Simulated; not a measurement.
Write the native input for the program that does the following.

* Task: single point
* Functional: LDA
* Potentials or basis: built-in PAW
* Cutoff: 420 eV (not typed: the program's choice for these potentials)
* k mesh: 7 × 7 × 7
* Occupations: gaussian, width 0.05 eV
* Spin: collinear spin, ferrimagnetic start
* Starting moments: [1.0, -0.5, 0.0, 0.0] μB

The system is TiO.

```
Ti O
1.0
    -1.50472    2.60625    2.93706
     3.00943    0.00000    2.93706
     1.50472    2.60625    0.00000
Ti O
2 2
Direct
  0.00000 0.00000 0.00000
  0.50000 0.50000 0.50000
  0.08333 0.41667 0.25000
  0.58333 0.91667 0.75000
```

The cell comes from a database or a generator and needn't be the stable form of this composition.

The cell isn't the ideal one: another cell of the same crystal, with 4 atoms.

These files were run (other wordings do the same):

input.yaml

```yaml
crystal:
  lattice:
    - [-1.50471708, 2.60624643, 2.93705863]
    - [3.00943415, 0.0, 2.93705863]
    - [1.50471707, 2.60624643, 0.0]
  atoms:
    - { symbol: Ti, position: [0.0, 0.0, 0.0], spin: 1.0 }
    - { symbol: Ti, position: [0.5, 0.5, 0.5], spin: -0.5 }
    - { symbol: O, position: [0.0833333333, 0.4166666667, 0.25] }
    - { symbol: O, position: [0.5833333333, 0.9166666667, 0.75] }
hamiltonian:
  xc: lda
  pseudopotentials: { kind: paw }
magnetization:
  spin_polarized: true
kpoints:
  mp_grid: { grid: [7, 7, 7] }
scf:
  occupations: { method: gaussian, width: 0.05 }
output:
  forces: true
  stress: true
  eigenvalues: true
```

Potentials or basis: built-in PAW.

Launch:

```console
$ dft run input.yaml --threads 2 --pin off --max-ram 5632MiB --backend cpu --events-out ev --progress --plain --runs-dir out
```

Results of the run:

* Pressure: -38.7 GPa
* Band gap on the k mesh: none (metal or under the smearing width)
* Net moment: 0.00 μB per cell
* Absolute moment: 0.00 μB per cell

Caveat: the pressure on the cell as given is tens of GPa; the pressure holds a Pulay correction of +0.8 GPa for the finite cutoff; semilocal functionals often make such compounds metallic where correlation or magnetic order opens a gap, which also shifts bond lengths; the PAW data sets come from PBE, with cores solved anew for the run's functional, which leaves a small shift of forces and pressure; the starting moments weren't kept.

It took 31 s on 2 threads of Arm Neoverse V1, with other jobs on the host, peak memory 0.48 GiB.
